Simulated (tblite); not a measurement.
**A tblite job on C2H7AlOS (SMILES C[O][AlH][S]C)**

Wanted: a single-point energy of C2H7AlOS.

The calculation is run with tblite 0.8.0.

8 further runs of the same task are left out: 8 set aside as unsound or not needed.

## (1) The system as given

C2H7AlOS has 12 atoms, charge 0, and is taken as a singlet. As SMILES, `C[O][AlH][S]C`. All atoms were displaced at random from a relaxed shape.

Bond lengths: C1–O2 1.427 Å, O2–Al3 1.636 Å, Al3–S4 2.165 Å, S4–C5 1.874 Å, C1–H6 1.092 Å, C1–H7 1.052 Å, C1–H8 1.072 Å, Al3–H9 1.532 Å, C5–H10 1.061 Å, C5–H11 1.078 Å, C5–H12 1.099 Å. Some angles: C1–O2–Al3 175.9°, O2–Al3–S4 125.7°, Al3–S4–C5 102.3°, O2–C1–H6 109.2°, O2–C1–H7 109.8°, O2–C1–H8 109.9°, O2–Al3–H9 117.3°, S4–Al3–H9 116.9°, S4–C5–H10 105.3°, S4–C5–H11 106.4°.

## (2) The input as written

The input, script.py:

```python
"""GFN1-xTB single point with ASE"""
import json
import numpy as np
from ase import Atoms
from tblite.ase import TBLite
from ase.units import kJ, mol as mol_
from ase.units import Debye

molecule = Atoms(
    symbols=["C", "O", "Al", "S", "C", "H", "H", "H", "H", "H", "H", "H"],
    positions=[
        [-1.858171, 0.500903, 1.194899],
        [-0.753688, 0.877766, 0.374430],
        [0.454415, 1.407895, -0.592629],
        [2.026989, 0.183373, -1.439110],
        [1.600698, -1.521457, -0.789364],
        [-1.696784, -0.511553, 1.571957],
        [-2.732833, 0.448277, 0.611878],
        [-1.956037, 1.186309, 2.013841],
        [0.481080, 2.902417, -0.929775],
        [2.452765, -1.831679, -0.239178],
        [1.393308, -2.133667, -1.652378],
        [0.714260, -1.431320, -0.146777],
    ],
)
start = molecule.get_positions()

molecule.calc = TBLite(
    method="GFN1-xTB",
    multiplicity=1,
    accuracy=3,
    max_iterations=60,
    mixer_damping=0.05,
    electronic_temperature=2000,
    solvation=("alpb", "dcm"),
)
print(f"Energy: {molecule.get_potential_energy() / (kJ / mol_):.6f} kJ/mol")
print(f"Dipole: {np.linalg.norm(molecule.get_dipole_moment()) / Debye:.4f} D")
print("Charges:", np.round(molecule.get_charges(), 4))
json.dump(dict(energy=molecule.get_potential_energy(), forces=molecule.get_forces().tolist(), dipole=molecule.get_dipole_moment().tolist(), charges=molecule.get_charges().tolist(),
               symbols=molecule.get_chemical_symbols(), start=start.tolist(), final=molecule.positions.tolist()), open("results.json", "w"))
```

Command:

```
$ python script.py
```

What it wrote:

```text
tblite.exceptions.TBLiteRuntimeError: String value for epsilon was not found among database of solvents

The above exception was the direct cause of the following exception:

ase.calculators.calculator.InputError: String value for epsilon was not found among database of solvents
```

It took 0.16 s on 1 thread of Intel Xeon Platinum 8375C at 2.90GHz (Ice Lake), shared host.

## (3) Reading the log

The input was rejected.

The log says `ase.calculators.calculator.InputError: String value for epsilon was not found among database of solvents`. Cause: the input names a solvent that the program doesn't know.
